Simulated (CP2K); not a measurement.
# AlH2SClO (SMILES [OH][Al]([SH])[Cl]): PM6

Aim: the vertical ionisation energy of AlH2SClO at PM6, from 2 runs. 

Program for the calculation: CP2K 2026.2.

3 further runs of the same task are left out: 3 set aside as unsound or not needed.

### Step 1. The molecule

AlH2SClO: 6 atoms, total charge 0, spin state singlet. As SMILES, `[OH][Al]([SH])[Cl]`. Geometry: relaxed at PBE0-D4/def2-TZVP. This is one conformer, not always the lowest.

Bond lengths: O1–Al2 1.680 Å, Al2–S3 2.161 Å, Al2–Cl4 2.092 Å, O1–H5 0.956 Å, S3–H6 1.345 Å. Angles: O1–Al2–S3 117.8°, O1–Al2–Cl4 121.5°, S3–Al2–Cl4 120.7°, Al2–O1–H5 124.1°, Al2–S3–H6 91.8°.

### Step 2. Energy and gradient at PM6

The input, molecule.xyz:

```xyz
6

O      1.083200     1.190000    -0.698000
Al     0.010900     0.026000    -0.133000
S      0.075600    -0.466000     1.970200
Cl    -1.346200    -0.923700    -1.410300
H      1.132600     1.475900    -1.608500
H     -0.913900    -1.366300     1.833300
```

The input, job.inp:

```
&FORCE_EVAL
  METHOD Quickstep
  &DFT
    &QS
      METHOD PM6
      EPS_DEFAULT 1.0E-10
      &SE
        &COULOMB
          CUTOFF [angstrom] 50
          RC_RANGE [angstrom] 0
        &END COULOMB
        &EXCHANGE
          CUTOFF [angstrom] 50
          RC_RANGE [angstrom] 0
        &END EXCHANGE
      &END SE
    &END QS
    &POISSON
      PERIODIC NONE
      POISSON_SOLVER ANALYTIC
    &END POISSON
    &SCF
      SCF_GUESS ATOMIC
      EPS_SCF 1.0E-06
      MAX_SCF 150
      ADDED_MOS 8
      &DIAGONALIZATION
        ALGORITHM STANDARD
      &END DIAGONALIZATION
      &MIXING
        METHOD DIRECT_P_MIXING
        ALPHA 0.4
      &END MIXING
    &END SCF
    &PRINT
      &MOMENTS
        PERIODIC F
        REFERENCE COM
        MAX_MOMENT 1
      &END MOMENTS
      &MO ON
        ENERGIES T
        OCCUPATION_NUMBERS T
        NDIGITS 6
        &EACH
          QS_SCF 0
        &END EACH
        ADD_LAST NUMERIC
      &END MO
      &HIRSHFELD OFF
      &END HIRSHFELD
    &END PRINT
  &END DFT
  &SUBSYS
    &CELL
      ABC 12.5 12.8 13.6
      PERIODIC NONE
    &END CELL
    &TOPOLOGY
      COORD_FILE_NAME molecule.xyz
      COORD_FILE_FORMAT XYZ
      &CENTER_COORDINATES
      &END CENTER_COORDINATES
    &END TOPOLOGY
  &END SUBSYS
  &PRINT
    &FORCES ON
    &END FORCES
  &END PRINT
&END FORCE_EVAL

&GLOBAL
  PROJECT_NAME job
  RUN_TYPE ENERGY_FORCE
  PRINT_LEVEL MEDIUM
&END GLOBAL
```

The run is started by

```
$ OMP_NUM_THREADS=1 cp2k.psmp -i job.inp -o job.out
```

Log:

```text
CP2K| version string:                                       CP2K version 2026.2
[...]
 GLOBAL| Method name                                                        CP2K
[...]
 GLOBAL| Run type                                                   ENERGY_FORCE
[...]
                             - Atoms:                                          6
[...]
                             - Spherical basis functions:                     33
[...]
 Number of electrons:                                                         24
[...]
     1 P_Mix/Diag. 0.40E+00    0.0     0.71044500       -25.5426182065 -2.55E+01
[...]
    20 DIIS/Diag.  0.27E-06    0.0     0.00000025       -29.5032986005 -2.66E-12
  *** SCF run converged in    20 steps ***
  Core-core repulsion energy [eV]:                           1043.72869674912363
  Core Hamiltonian energy [eV]:                             -1319.92549006950389
  Two-electron integral energy [eV]:                        -1053.25757986296844
  Electronic energy [eV]:                                   -1846.55428000098777
  Total energy [eV]:                                         -802.82558325186426
  Atomic reference energy [eV]:                               797.02050368845539
  Heat of formation [kcal/mol]:                              -133.86832554633398
[...]
 SE_DIPOLE| Moment [Debye]         -0.01261018      -0.21871798       0.78216270
 SE_DIPOLE| Derivative [a.u.]       0.00000000       0.00000000       0.00000000
 ENERGY| Total FORCE_EVAL ( QS ) energy [hartree]            -29.503298600465584
 FORCES| Atomic forces [hartree/bohr]
 FORCES|   Atom     x               y               z               |f|
 FORCES|      1  2.28210906E-02  2.04998046E-02  4.25483105E-03   3.09701106E-02
 FORCES|      2 -1.34698722E-02 -1.58706557E-02  1.17716990E-02   2.39141812E-02
 FORCES|      3  4.45453899E-03  7.24284332E-03 -1.14818534E-02   1.42875699E-02
 FORCES|      4  1.16780370E-03  1.24790705E-03 -5.19179521E-04   1.78622084E-03
 FORCES|      5 -7.16556924E-03 -4.46886931E-03 -8.81688689E-03   1.22087538E-02
 FORCES|      6 -7.80799185E-03 -8.65103002E-03  4.79138980E-03   1.26000981E-02
 FORCES| Sum     1.87350135E-16  3.46944695E-18  4.16333634E-17
 FORCES| Total atomic force                                       1.91951679E-16
[...]
```

Run time: 0.48 s. Hardware: 1 thread of Arm Neoverse N1, shared host; peak memory 0.14 GiB.

### Step 3. The doublet cation

molecule.xyz is that of step 2.

The input, run.inp:

```
&GLOBAL
   PROJECT_NAME run
   RUN_TYPE ENERGY_FORCE
   PRINT_LEVEL MEDIUM
&END GLOBAL

&FORCE_EVAL
   METHOD QUICKSTEP
   &DFT
      CHARGE 1
      MULTIPLICITY 2
      LSD T
      &QS
         METHOD PM6
         EPS_DEFAULT 1.0E-10
         &SE
            &COULOMB
               CUTOFF [angstrom] 50
               RC_RANGE [angstrom] 0
            &END COULOMB
            &EXCHANGE
               CUTOFF [angstrom] 50
               RC_RANGE [angstrom] 0
            &END EXCHANGE
         &END SE
      &END QS
      &POISSON
         PERIODIC NONE
         POISSON_SOLVER ANALYTIC
      &END POISSON
      &SCF
         SCF_GUESS ATOMIC
         EPS_SCF 1.0E-06
         MAX_SCF 50
         &OT
            MINIMIZER DIIS
            PRECONDITIONER FULL_ALL
         &END OT
         &OUTER_SCF
            EPS_SCF 1.0E-06
            MAX_SCF 8
         &END OUTER_SCF
      &END SCF
      &PRINT
         &MOMENTS
            PERIODIC F
            REFERENCE COM
            MAX_MOMENT 1
         &END MOMENTS
         &MO_CUBES
            NLUMO 3
            NHOMO -1
            WRITE_CUBE F
         &END MO_CUBES
         &HIRSHFELD OFF
         &END HIRSHFELD
      &END PRINT
   &END DFT
   &SUBSYS
      &CELL
         ABC 12.5 12.8 13.6
         PERIODIC NONE
      &END CELL
      &TOPOLOGY
         COORD_FILE_NAME molecule.xyz
         COORD_FILE_FORMAT XYZ
         &CENTER_COORDINATES
         &END CENTER_COORDINATES
      &END TOPOLOGY
   &END SUBSYS
   &PRINT
      &FORCES ON
      &END FORCES
   &END PRINT
&END FORCE_EVAL
```

The run is started by

```
$ OMP_NUM_THREADS=1 cp2k.psmp -i run.inp > run.out 2>&1
```

Log:

```text
CP2K| version string:                                       CP2K version 2026.2
[...]
 GLOBAL| Method name                                                        CP2K
[...]
 GLOBAL| Run type                                                   ENERGY_FORCE
[...]
                             - Atoms:                                          6
[...]
                             - Spherical basis functions:                     33
[...]
 Number of electrons:                                                         12
[...]
     1 OT DIIS     0.15E+00    0.0     0.17827018       -25.1781144305 -2.52E+01
[...]
    29 OT DIIS     0.15E+00    0.0     0.00000055       -29.1539091572 -8.31E-10
  *** SCF run converged in    29 steps ***
  Core-core repulsion energy [eV]:                           1043.72869674912363
  Core Hamiltonian energy [eV]:                             -1280.26955669299741
  Two-electron integral energy [eV]:                        -1113.55470610533780
  Electronic energy [eV]:                                   -1837.04690974566620
  Total energy [eV]:                                         -793.31821299654257
  Atomic reference energy [eV]:                               797.02050368845539
  Heat of formation [kcal/mol]:                                85.37685835284140
[...]
 SE_DIPOLE| Moment [Debye]         -1.21999794       0.53479863      -6.43164294
 SE_DIPOLE| Derivative [a.u.]       0.00000000       0.00000000       0.00000000
 *** WARNING in qs_scf_post_se.F:140 :: Printing of MO cube files not ***
 *** implemented for Semi-Empirical method.                           ***
 ENERGY| Total FORCE_EVAL ( QS ) energy [hartree]            -29.153909157316406
 FORCES| Atomic forces [hartree/bohr]
 FORCES|   Atom     x               y               z               |f|
 FORCES|      1  1.46600600E-02  6.89712056E-03  2.66005645E-02   3.11460698E-02
 FORCES|      2 -1.86668692E-02 -1.47981663E-03 -6.16572058E-02   6.44379771E-02
 FORCES|      3  4.91833417E-03 -2.95627930E-03  2.89443924E-02   2.95077524E-02
 FORCES|      4  1.16076813E-02  6.82174878E-03  1.58864435E-02   2.08243513E-02
 FORCES|      5 -6.33429610E-03 -1.70250234E-03 -1.63482737E-02   1.76149900E-02
 FORCES|      6 -6.18491018E-03 -7.58027107E-03  6.57407908E-03   1.17869478E-02
 FORCES| Sum    -3.81639165E-16  2.49800181E-16 -1.66533454E-16
 FORCES| Total atomic force                                       4.85573860E-16
[...]
```

It took 2.2 s on 1 thread of Arm Neoverse N1, shared host; peak memory 0.14 GiB.

### Step 4. What came out

At PM6:

| quantity | value |
| --- | --- |
| singlet AlH2SClO: total energy | -29.50330 Eh |
| singlet AlH2SClO: dipole moment | 0.81 D |
| singlet AlH2SClO: HOMO energy | -9.84 eV |
| singlet AlH2SClO: LUMO energy | 0.35 eV |
| singlet AlH2SClO: HOMO–LUMO gap | 10.19 eV |
| singlet AlH2SClO: heat of formation at this unrelaxed shape | -133.9 kcal/mol |
| singlet AlH2SClO: largest force on an atom | 1.593 eV/Å |
| doublet cation: total energy | -29.15391 Eh |
| doublet cation: heat of formation at this unrelaxed shape | 85.4 kcal/mol |
| doublet cation: largest force on an atom | 3.314 eV/Å |
| vertical ionisation energy (to the doublet cation) | 9.507 eV |

The vertical ionisation energy comes to 9.51 eV (219 kcal/mol). The largest force (singlet AlH2SClO) is 1.59 eV/Å: the shape isn't a stationary point for this species at this level.
